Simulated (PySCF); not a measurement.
# How the numerical set-up moves the result for TeC, part 4 of 4

PySCF 2.14.0; each run moves one setting of the base script, with the edits that it forces. Earlier steps stand in the parts before.

### 6 Density fitting auto

Edit 4 changes density fitting: none → auto.

Input file input.py:

```python
from pyscf import gto, scf
from pyscf.geomopt.geometric_solver import optimize

mol = gto.M(
    atom='Te 0 0 0; C 0 0 2.131',
    basis='lanl2dz',
    ecp={'Te': 'lanl2dz'},
    charge=0,
    spin=0,
    verbose=4,
)
mf = scf.RHF(mol)
mf = mf.density_fit()
mf.kernel()
mol_eq = optimize(mf, maxsteps=30)
print('optimised geometry (angstrom)')
print(mol_eq.tostring('raw'))
print('orbital energies (hartree):', mf.mo_energy[..., max(0, mol.nelec[1]-3):mol.nelec[0]+3].round(4))
```

Launch:

```sh
OMP_NUM_THREADS=1 python input.py
```

The program printed:

```text
[... 20 set-up lines left out, the same as in an earlier log ...]
******** <class 'pyscf.df.df_jk.DFRHF'> ********
method = DFRHF
[... 10 set-up lines left out, the same as in an earlier log ...]
direct_scf = False
[... 2 set-up lines left out, the same as in an earlier log ...]
******** <class 'pyscf.df.df.DF'> ********
auxbasis = None
ETB for C: l = 0, exps = 0.3066 * 2^n , n = 0..14
ETB for C: l = 1, exps = 0.26509002244520635 * 2^n , n = 0..11
ETB for C: l = 2, exps = 0.2292 * 2^n , n = 0..7
ETB for Te: l = 0, exps = 0.233 * 2^n , n = 0..2
ETB for Te: l = 1, exps = 0.2060402873226496 * 2^n , n = 0..3
ETB for Te: l = 2, exps = 0.1822 * 2^n , n = 0..3
[... 1 set-up line left out, the same as in an earlier log ...]
WARN: Even tempered Gaussians are generated as DF auxbasis for  C Te
[... 1 set-up line left out, the same as in an earlier log ...]
init E= -41.2660069667009
  HOMO = -0.116655744156492  LUMO = 0.0148994623923537  gap/eV = 3.57980
cycle= 1 E= -45.4664521044358  delta_E= -4.2  |g|= 0.403  |ddm|= 3.15
  HOMO = -0.366769382459678  LUMO = 0.0202613959374563  gap/eV = 10.53164
cycle= 2 E= -45.4538190382945  delta_E= 0.0126  |g|= 0.441  |ddm|= 0.787
  HOMO = -0.360997626357007  LUMO = -0.0330125433410757  gap/eV = 8.92493
cycle= 3 E= -45.5311721139665  delta_E= -0.0774  |g|= 0.0671  |ddm|= 0.549
  HOMO = -0.351696970303416  LUMO = -0.00831088763601336  gap/eV = 9.34401
cycle= 4 E= -45.5360376640003  delta_E= -0.00487  |g|= 0.04  |ddm|= 0.13
  HOMO = -0.35431585871103  LUMO = -0.00737212898647131  gap/eV = 9.44082
cycle= 5 E= -45.5391453179956  delta_E= -0.00311  |g|= 0.017  |ddm|= 0.184
  HOMO = -0.351364429512595  LUMO = -0.0055661854914629  gap/eV = 9.40965
cycle= 6 E= -45.5397616343301  delta_E= -0.000616  |g|= 0.00327  |ddm|= 0.116
  HOMO = -0.351612951686214  LUMO = -0.00551398454650539  gap/eV = 9.41783
cycle= 7 E= -45.5397681020208  delta_E= -6.47e-06  |g|= 0.000561  |ddm|= 0.00781
  HOMO = -0.351650666744715  LUMO = -0.0054741823469615  gap/eV = 9.41994
cycle= 8 E= -45.5397684213887  delta_E= -3.19e-07  |g|= 7.45e-05  |ddm|= 0.00315
  HOMO = -0.351641405256711  LUMO = -0.00549398862893068  gap/eV = 9.41915
cycle= 9 E= -45.5397684289232  delta_E= -7.53e-09  |g|= 2.48e-05  |ddm|= 0.000449
  HOMO = -0.351641777690639  LUMO = -0.0054939773059884  gap/eV = 9.41916
cycle= 10 E= -45.5397684293009  delta_E= -3.78e-10  |g|= 1.48e-06  |ddm|= 9.26e-05
  HOMO = -0.351641427798455  LUMO = -0.00549350529175127  gap/eV = 9.41916
Extra cycle  E= -45.5397684293022  delta_E= -1.25e-12  |g|= 1.25e-06  |ddm|= 4.13e-06
converged SCF energy = -45.5397684293022
Create scanner for <class 'pyscf.df.grad.rhf.Gradients'>
Create scanner for <class 'pyscf.df.df_jk.DFRHF'>
input.py

Current date and time:

#|     Arguments passed to driver run_optimizer():      |#
logIni                    <dir>
maxiter                   30
----------------------------------------------------------
Custom engine selected.
Bonds will be generated from interatomic distances less than 1.20 times sum of covalent radii
6 internal coordinates being used (instead of 6 Cartesians)
Internal coordinate system (atoms numbered from 1):
Distance 1-2
Translation-X 1-2
Translation-Y 1-2
Translation-Z 1-2
Rotation-A 1-2
Rotation-B 1-2
Rotation-C 1-2
> ===== Optimization Info: ====
> Job type: Energy minimization
> Maximum number of optimization cycles: 30
> Initial / maximum trust radius (Angstrom): 0.100 / 0.300
> Convergence Criteria:
> Will converge when all 5 criteria are reached:
>  |Delta-E| < 1.00e-06
>  RMS-Grad  < 3.00e-04
>  Max-Grad  < 4.50e-04
>  RMS-Disp  < 1.20e-03
>  Max-Disp  < 1.80e-03
> === End Optimization Info ===

Geometry optimization cycle 1
Cartesian coordinates (Angstrom)
 Atom        New coordinates             dX        dY        dZ
  Te   0.000000   0.000000   0.000000    0.000000  0.000000  0.000000
   C   0.000000   0.000000   2.131000    0.000000  0.000000  0.000000

WARN: Mole.unit (angstrom) is changed to Bohr

New geometry
   1 Te     0.000000000000   0.000000000000   0.000000000000 AA    0.000000000000   0.000000000000   0.000000000000 Bohr
   2 C      0.000000000000   0.000000000000   2.131000000000 AA    0.000000000000   0.000000000000   4.027006371448 Bohr

******** <class 'pyscf.scf.hf.DFRHF_Scanner'> ********
method = DFRHF_Scanner
initial guess = minao
damping factor = 0
level_shift factor = 0
DIIS = <class 'pyscf.scf.diis.CDIIS'>
diis_start_cycle = 1
diis_space = 8
diis_damp = 0
SCF conv_tol = 1e-09
SCF conv_tol_grad = None
SCF max_cycles = 50
direct_scf = False
Set gradient conv threshold to 3.16228e-05
******** <class 'pyscf.df.df.DF'> ********
auxbasis = None
ETB for C: l = 0, exps = 0.3066 * 2^n , n = 0..14
ETB for C: l = 1, exps = 0.26509002244520635 * 2^n , n = 0..11
ETB for C: l = 2, exps = 0.2292 * 2^n , n = 0..7
ETB for Te: l = 0, exps = 0.233 * 2^n , n = 0..2
ETB for Te: l = 1, exps = 0.2060402873226496 * 2^n , n = 0..3
ETB for Te: l = 2, exps = 0.1822 * 2^n , n = 0..3

WARN: Even tempered Gaussians are generated as DF auxbasis for  C Te

init E= -45.5397684293022
  HOMO = -0.351641358780937  LUMO = -0.00549392853750006  gap/eV = 9.41915
cycle= 1 E= -45.5397684293022  delta_E= -1.42e-14  |g|= 1.57e-06  |ddm|= 2.76e-06
  HOMO = -0.351641420554786  LUMO = -0.0054934118894486  gap/eV = 9.41917
Extra cycle  E= -45.5397684293017  delta_E= 4.69e-13  |g|= 1.92e-06  |ddm|= 3.74e-06
converged SCF energy = -45.5397684293017

******** <class 'pyscf.grad.rhf.Gradients_Scanner'> for <class 'pyscf.scf.hf.DFRHF_Scanner'> ********
unit = Eh/Bohr
--------------- DFRHF_Scanner gradients ---------------
         x                y                z
0 Te     0.0000000000     0.0000000000    -0.0814578407
1 C    -0.0000000000     0.0000000000     0.0814578407
----------------------------------------------
cycle 1: E = -45.5397684293  dE = -45.5398  norm(grad) = 0.115199
Step    0 : Gradient = 8.146e-02/8.146e-02 (rms/max) Energy = -45.5397684293
Hessian Eigenvalues: 5.00000e-02 5.00000e-02 5.00000e-02 ... 5.00000e-02 5.00000e-02 1.10312e-01

Geometry optimization cycle 2
Cartesian coordinates (Angstrom)
 Atom        New coordinates             dX        dY        dZ
  Te  -0.000000  -0.000000   0.100000   -0.000000 -0.000000  0.100000
   C   0.000000  -0.000000   2.031000    0.000000 -0.000000 -0.100000
New geometry
   1 Te    -0.000000000000  -0.000000000000   0.100000000003 AA   -0.000000000000  -0.000000000000   0.188972612463 Bohr
   2 C      0.000000000000  -0.000000000000   2.030999999997 AA    0.000000000000  -0.000000000000   3.838033758986 Bohr

******** <class 'pyscf.scf.hf.DFRHF_Scanner'> ********
method = DFRHF_Scanner
initial guess = minao
damping factor = 0
level_shift factor = 0
DIIS = <class 'pyscf.scf.diis.CDIIS'>
diis_start_cycle = 1
diis_space = 8
diis_damp = 0
SCF conv_tol = 1e-09
SCF conv_tol_grad = None
SCF max_cycles = 50
direct_scf = False
Set gradient conv threshold to 3.16228e-05
******** <class 'pyscf.df.df.DF'> ********
auxbasis = None
ETB for C: l = 0, exps = 0.3066 * 2^n , n = 0..14
ETB for C: l = 1, exps = 0.26509002244520635 * 2^n , n = 0..11
ETB for C: l = 2, exps = 0.2292 * 2^n , n = 0..7
ETB for Te: l = 0, exps = 0.233 * 2^n , n = 0..2
ETB for Te: l = 1, exps = 0.2060402873226496 * 2^n , n = 0..3
ETB for Te: l = 2, exps = 0.1822 * 2^n , n = 0..3

WARN: Even tempered Gaussians are generated as DF auxbasis for  C Te

init E= -45.6432080996215
  HOMO = -0.344867143131412  LUMO = 0.0381482969903605  gap/eV = 10.42238
cycle= 1 E= -45.5579075792231  delta_E= 0.0853  |g|= 0.0657  |ddm|= 0.206
  HOMO = -0.375615622502046  LUMO = 0.0217260524477206  gap/eV = 10.81222
cycle= 2 E= -45.5582986365889  delta_E= -0.000391  |g|= 0.0546  |ddm|= 0.154
  HOMO = -0.373566216863966  LUMO = 0.0133232520414591  gap/eV = 10.52780
cycle= 3 E= -45.5595055546484  delta_E= -0.00121  |g|= 0.0133  |ddm|= 0.0663
  HOMO = -0.371588404548074  LUMO = 0.0163201271497512  gap/eV = 10.55553
cycle= 4 E= -45.5595747224949  delta_E= -6.92e-05  |g|= 0.00358  |ddm|= 0.0205
  HOMO = -0.372069969521001  LUMO = 0.0161863472882617  gap/eV = 10.56499
cycle= 5 E= -45.5595871193838  delta_E= -1.24e-05  |g|= 0.000979  |ddm|= 0.0123
  HOMO = -0.372083804533098  LUMO = 0.0161365280034947  gap/eV = 10.56401
cycle= 6 E= -45.5595889476745  delta_E= -1.83e-06  |g|= 0.00013  |ddm|= 0.00567
  HOMO = -0.372085383784046  LUMO = 0.0161349703919652  gap/eV = 10.56401
cycle= 7 E= -45.5595889748984  delta_E= -2.72e-08  |g|= 1.59e-05  |ddm|= 0.000741
  HOMO = -0.372084029540861  LUMO = 0.0161336303051644  gap/eV = 10.56394
cycle= 8 E= -45.5595889750961  delta_E= -1.98e-10  |g|= 1.05e-06  |ddm|= 6.13e-05
  HOMO = -0.372084124175114  LUMO = 0.0161333384950232  gap/eV = 10.56394
Extra cycle  E= -45.5595889750964  delta_E= -2.98e-13  |g|= 7.88e-07  |ddm|= 1.78e-06
converged SCF energy = -45.5595889750964

******** <class 'pyscf.grad.rhf.Gradients_Scanner'> for <class 'pyscf.scf.hf.DFRHF_Scanner'> ********
unit = Eh/Bohr
--------------- DFRHF_Scanner gradients ---------------
         x                y                z
0 Te    -0.0000000000     0.0000000000    -0.0112456629
1 C     0.0000000000     0.0000000000     0.0112456629
----------------------------------------------
cycle 2: E = -45.5595889751  dE = -0.0198205  norm(grad) = 0.0159038
Step    1 : Displace = 1.000e-01/1.000e-01 (rms/max) Trust = 1.000e-01 (=) Grad = 1.125e-02/1.125e-02 (rms/max) E (change) = -45.5595889751 (-1.982e-02) Quality = 0.865
Hessian Eigenvalues: 5.00000e-02 5.00000e-02 5.00000e-02 ... 5.00000e-02 5.00000e-02 1.85773e-01

Geometry optimization cycle 3
Cartesian coordinates (Angstrom)
 Atom        New coordinates             dX        dY        dZ
  Te   0.000000  -0.000000   0.116017    0.000000 -0.000000  0.016017
   C  -0.000000  -0.000000   2.014983   -0.000000 -0.000000 -0.016017
New geometry
   1 Te     0.000000000000  -0.000000000000   0.116016684354 AA    0.000000000000  -0.000000000000   0.219239759310 Bohr
   2 C     -0.000000000000  -0.000000000000   2.014983315646 AA   -0.000000000000  -0.000000000000   3.807766612138 Bohr

******** <class 'pyscf.scf.hf.DFRHF_Scanner'> ********
method = DFRHF_Scanner
initial guess = minao
damping factor = 0
level_shift factor = 0
DIIS = <class 'pyscf.scf.diis.CDIIS'>
diis_start_cycle = 1
diis_space = 8
diis_damp = 0
SCF conv_tol = 1e-09
SCF conv_tol_grad = None
SCF max_cycles = 50
direct_scf = False
Set gradient conv threshold to 3.16228e-05
******** <class 'pyscf.df.df.DF'> ********
auxbasis = None
ETB for C: l = 0, exps = 0.3066 * 2^n , n = 0..14
ETB for C: l = 1, exps = 0.26509002244520635 * 2^n , n = 0..11
ETB for C: l = 2, exps = 0.2292 * 2^n , n = 0..7
ETB for Te: l = 0, exps = 0.233 * 2^n , n = 0..2
ETB for Te: l = 1, exps = 0.2060402873226496 * 2^n , n = 0..3
ETB for Te: l = 2, exps = 0.1822 * 2^n , n = 0..3

WARN: Even tempered Gaussians are generated as DF auxbasis for  C Te

init E= -45.5748833410075
  HOMO = -0.371299373904663  LUMO = 0.0234677408756669  gap/eV = 10.74216
cycle= 1 E= -45.5596417805862  delta_E= 0.0152  |g|= 0.0129  |ddm|= 0.0374
  HOMO = -0.376286217138914  LUMO = 0.0212251904440148  gap/eV = 10.81684
cycle= 2 E= -45.5596457657675  delta_E= -3.99e-06  |g|= 0.0121  |ddm|= 0.0303
  HOMO = -0.376043875249785  LUMO = 0.0195278210163497  gap/eV = 10.76405
cycle= 3 E= -45.5597021560608  delta_E= -5.64e-05  |g|= 0.00183  |ddm|= 0.0137
  HOMO = -0.375664623051718  LUMO = 0.0200248091567131  gap/eV = 10.76726
cycle= 4 E= -45.5597033148498  delta_E= -1.16e-06  |g|= 0.000407  |ddm|= 0.00278
  HOMO = -0.37572605178135  LUMO = 0.0200078971527564  gap/eV = 10.76847
cycle= 5 E= -45.5597034196741  delta_E= -1.05e-07  |g|= 0.000103  |ddm|= 0.0011
  HOMO = -0.375730613612753  LUMO = 0.0200052376651471  gap/eV = 10.76852
cycle= 6 E= -45.5597034360579  delta_E= -1.64e-08  |g|= 2.39e-05  |ddm|= 0.000478
  HOMO = -0.375731078392016  LUMO = 0.0200046351905228  gap/eV = 10.76852
cycle= 7 E= -45.5597034369806  delta_E= -9.23e-10  |g|= 2.4e-06  |ddm|= 0.000138
  HOMO = -0.375730978134454  LUMO = 0.0200044233901286  gap/eV = 10.76851
Extra cycle  E= -45.5597034369857  delta_E= -5.1e-12  |g|= 1.21e-06  |ddm|= 7.39e-06
converged SCF energy = -45.5597034369857

******** <class 'pyscf.grad.rhf.Gradients_Scanner'> for <class 'pyscf.scf.hf.DFRHF_Scanner'> ********
unit = Eh/Bohr
--------------- DFRHF_Scanner gradients ---------------
         x                y                z
0 Te     0.0000000000    -0.0000000000     0.0079261686
1 C     0.0000000000     0.0000000000    -0.0079261686
----------------------------------------------
cycle 3: E = -45.559703437  dE = -0.000114462  norm(grad) = 0.0112093
Step    2 : Displace = 1.602e-02/1.602e-02 (rms/max) Trust = 1.414e-01 (+) Grad = 7.926e-03/7.926e-03 (rms/max) E (change) = -45.5597034370 (-1.145e-04) Quality = 0.336
Hessian Eigenvalues: 5.00000e-02 5.00000e-02 5.00000e-02 ... 5.00000e-02 5.00000e-02 3.16710e-01

Geometry optimization cycle 4
Cartesian coordinates (Angstrom)
 Atom        New coordinates             dX        dY        dZ
  Te  -0.000000  -0.000000   0.109395   -0.000000  0.000000 -0.006622
   C  -0.000000  -0.000000   2.021605   -0.000000 -0.000000  0.006622
New geometry
   1 Te    -0.000000000000  -0.000000000000   0.109394941380 AA   -0.000000000000  -0.000000000000   0.206726478622 Bohr
   2 C     -0.000000000000  -0.000000000000   2.021605058619 AA   -0.000000000000  -0.000000000000   3.820279892826 Bohr

******** <class 'pyscf.scf.hf.DFRHF_Scanner'> ********
method = DFRHF_Scanner
initial guess = minao
damping factor = 0
level_shift factor = 0
DIIS = <class 'pyscf.scf.diis.CDIIS'>
diis_start_cycle = 1
diis_space = 8
diis_damp = 0
SCF conv_tol = 1e-09
SCF conv_tol_grad = None
SCF max_cycles = 50
direct_scf = False
Set gradient conv threshold to 3.16228e-05
******** <class 'pyscf.df.df.DF'> ********
auxbasis = None
ETB for C: l = 0, exps = 0.3066 * 2^n , n = 0..14
ETB for C: l = 1, exps = 0.26509002244520635 * 2^n , n = 0..11
ETB for C: l = 2, exps = 0.2292 * 2^n , n = 0..7
ETB for Te: l = 0, exps = 0.233 * 2^n , n = 0..2
ETB for Te: l = 1, exps = 0.2060402873226496 * 2^n , n = 0..3
ETB for Te: l = 2, exps = 0.1822 * 2^n , n = 0..3

WARN: Even tempered Gaussians are generated as DF auxbasis for  C Te

init E= -45.55345607718
  HOMO = -0.376063401301984  LUMO = 0.0169583229382054  gap/eV = 10.69467
cycle= 1 E= -45.5597861814624  delta_E= -0.00633  |g|= 0.00551  |ddm|= 0.0156
  HOMO = -0.373973626526188  LUMO = 0.0178557979862864  gap/eV = 10.66222
cycle= 2 E= -45.5597863550358  delta_E= -1.74e-07  |g|= 0.0053  |ddm|= 0.0129
  HOMO = -0.374076953893975  LUMO = 0.0185911434460895  gap/eV = 10.68504
cycle= 3 E= -45.5597971588161  delta_E= -1.08e-05  |g|= 0.00075  |ddm|= 0.00594
  HOMO = -0.374237784393304  LUMO = 0.0183845132737722  gap/eV = 10.68380
cycle= 4 E= -45.5597973541976  delta_E= -1.95e-07  |g|= 0.000169  |ddm|= 0.00114
  HOMO = -0.374212071652176  LUMO = 0.0183919348369823  gap/eV = 10.68330
cycle= 5 E= -45.5597973721912  delta_E= -1.8e-08  |g|= 4.31e-05  |ddm|= 0.000451
  HOMO = -0.374210069449414  LUMO = 0.0183931000359752  gap/eV = 10.68328
cycle= 6 E= -45.5597973751259  delta_E= -2.93e-09  |g|= 1.02e-05  |ddm|= 0.000201
  HOMO = -0.37420987260618  LUMO = 0.018393428461226  gap/eV = 10.68328
cycle= 7 E= -45.5597973752997  delta_E= -1.74e-10  |g|= 1.02e-06  |ddm|= 5.95e-05
  HOMO = -0.374209912833512  LUMO = 0.0183935119661201  gap/eV = 10.68328
Extra cycle  E= -45.5597973753006  delta_E= -9.52e-13  |g|= 5.12e-07  |ddm|= 3.16e-06
converged SCF energy = -45.5597973753006

******** <class 'pyscf.grad.rhf.Gradients_Scanner'> for <class 'pyscf.scf.hf.DFRHF_Scanner'> ********
unit = Eh/Bohr
--------------- DFRHF_Scanner gradients ---------------
         x                y                z
0 Te    -0.0000000000     0.0000000000    -0.0003373951
1 C     0.0000000000    -0.0000000000     0.0003373951
----------------------------------------------
cycle 4: E = -45.5597973753  dE = -9.39383e-05  norm(grad) = 0.000477149
Step    3 : Displace = 6.622e-03/6.622e-03 (rms/max) Trust = 1.414e-01 (=) Grad = 3.374e-04/3.374e-04 (rms/max) E (change) = -45.5597973753 (-9.394e-05) Quality = 0.947
Hessian Eigenvalues: 5.00000e-02 5.00000e-02 5.00000e-02 ... 5.00000e-02 5.00000e-02 3.30192e-01

Geometry optimization cycle 5
Cartesian coordinates (Angstrom)
 Atom        New coordinates             dX        dY        dZ
  Te   0.000000  -0.000000   0.109665    0.000000 -0.000000  0.000270
   C  -0.000000  -0.000000   2.021335   -0.000000  0.000000 -0.000270
New geometry
   1 Te     0.000000000000  -0.000000000000   0.109665302165 AA    0.000000000000  -0.000000000000   0.207237386459 Bohr
   2 C     -0.000000000000  -0.000000000000   2.021334697835 AA   -0.000000000000  -0.000000000000   3.819768984989 Bohr

******** <class 'pyscf.scf.hf.DFRHF_Scanner'> ********
method = DFRHF_Scanner
initial guess = minao
damping factor = 0
level_shift factor = 0
DIIS = <class 'pyscf.scf.diis.CDIIS'>
diis_start_cycle = 1
diis_space = 8
diis_damp = 0
SCF conv_tol = 1e-09
SCF conv_tol_grad = None
SCF max_cycles = 50
direct_scf = False
Set gradient conv threshold to 3.16228e-05
******** <class 'pyscf.df.df.DF'> ********
auxbasis = None
ETB for C: l = 0, exps = 0.3066 * 2^n , n = 0..14
ETB for C: l = 1, exps = 0.26509002244520635 * 2^n , n = 0..11
ETB for C: l = 2, exps = 0.2292 * 2^n , n = 0..7
ETB for Te: l = 0, exps = 0.233 * 2^n , n = 0..2
ETB for Te: l = 1, exps = 0.2060402873226496 * 2^n , n = 0..3
ETB for Te: l = 2, exps = 0.1822 * 2^n , n = 0..3

WARN: Even tempered Gaussians are generated as DF auxbasis for  C Te

init E= -45.5600549203419
  HOMO = -0.374196094219906  LUMO = 0.0185176974888378  gap/eV = 10.68629
cycle= 1 E= -45.5597975344037  delta_E= 0.000257  |g|= 0.000222  |ddm|= 0.000634
  HOMO = -0.374281301695784  LUMO = 0.0184805120062953  gap/eV = 10.68759
cycle= 2 E= -45.5597975349144  delta_E= -5.11e-10  |g|= 0.000212  |ddm|= 0.000519
  HOMO = -0.374277018999354  LUMO = 0.0184509389136196  gap/eV = 10.68667
cycle= 3 E= -45.5597975522605  delta_E= -1.73e-08  |g|= 3.08e-05  |ddm|= 0.000239
  HOMO = -0.374270517533362  LUMO = 0.0184593688906954  gap/eV = 10.68672
cycle= 4 E= -45.559797552589  delta_E= -3.29e-10  |g|= 6.91e-06  |ddm|= 4.67e-05
  HOMO = -0.374271408052279  LUMO = 0.0184598999528692  gap/eV = 10.68676
Extra cycle  E= -45.5597975526063  delta_E= -1.73e-11  |g|= 4.65e-06  |ddm|= 1.71e-05
converged SCF energy = -45.5597975526063

******** <class 'pyscf.grad.rhf.Gradients_Scanner'> for <class 'pyscf.scf.hf.DFRHF_Scanner'> ********
unit = Eh/Bohr
--------------- DFRHF_Scanner gradients ---------------
         x                y                z
0 Te    -0.0000000000     0.0000000000    -0.0000086515
1 C     0.0000000000     0.0000000000     0.0000086515
----------------------------------------------
cycle 5: E = -45.5597975526  dE = -1.77306e-07  norm(grad) = 1.22351e-05
Step    4 : Displace = 2.704e-04/2.704e-04 (rms/max) Trust = 2.000e-01 (+) Grad = 8.651e-06/8.651e-06 (rms/max) E (change) = -45.5597975526 (-1.773e-07) Quality = 1.029
Hessian Eigenvalues: 5.00000e-02 5.00000e-02 5.00000e-02 ... 5.00000e-02 5.00000e-02 3.30192e-01
Converged! =D

    #| If this code has benefited your research, please support us by citing: |#
    #| Wang, L.-P.; Song, C.C. (2016) "Geometry optimization made simple with |#
    #| translation and rotation coordinates", J. Chem, Phys. 144, 214108.     |#
    #|                                     |#
optimised geometry (angstrom)
Te          0.00000000       -0.00000000        0.10966530
C          -0.00000000       -0.00000000        2.02133470
orbital energies (hartree): [-0.4192 -0.3516 -0.3516 -0.0055 -0.0055  0.0928]
```

Wall time 2.2 s (1 thread of Intel Xeon 6975P-C, shared host).

Result: at the starting geometry E(SCF) = -45.539768 Eh (+0.0040 eV from the base), 10 cycles, optimised bond 1.912 Å in 5 steps; the optimisation lowers the energy by 0.545 eV.

Relaxation path:

| step | energy from step 1 (hartree) |
| --- | --- |
| 1 | 0.000000 |
| 2 | -0.019821 |
| 3 | -0.019935 |
| 4 | -0.020029 |
| 5 | -0.020029 |

The bond:

| bond | before (Å) | after (Å) | change (Å) |
| --- | --- | --- | --- |
| Te1–C2 | 2.131 | 1.912 | -0.219 |

### 7 Side by side

What follows sums up all 4 parts.

| run | E(SCF) (hartree) | from base (eV) | cycles | gap (eV) | functions | after the SCF |
| --- | --- | --- | --- | --- | --- | --- |
| base | -45.539914 | 0 | 10 | 9.43 | 17 | bond 1.911 Å, -0.548 eV |
| crenbl | -99.648173 | not comparable | 12 | 9.46 | 48 | bond 1.887 Å, -0.735 eV |
| Cartesian functions on | -45.539914 | 0.0000 | 10 | 9.43 | 17 | bond 1.911 Å, -0.548 eV |
| x2c-svpall (core potential off, X2C on) | -6827.959069 | not comparable | 11 | 9.55 | 50 | bond 1.865 Å, -0.924 eV |
| density fitting auto | -45.539768 | +0.0040 | 10 | 9.42 | 17 | bond 1.912 Å, -0.545 eV |

SCF columns refer to the geometry typed in the script.

Wall time on 1 thread of Intel Xeon 6975P-C, shared host, start-up included: base 2 s; crenbl 4.3 s; Cartesian functions on 3.3 s; x2c-svpall (core potential off, X2C on) 26 s; density fitting auto 2.2 s.

What this shows: With Cartesian functions on the SCF ends at the base energy. The basis has no d shells, so the Cartesian switch can't act. The dearest run is “x2c-svpall (core potential off, X2C on)”, at 26 s against 2 s.
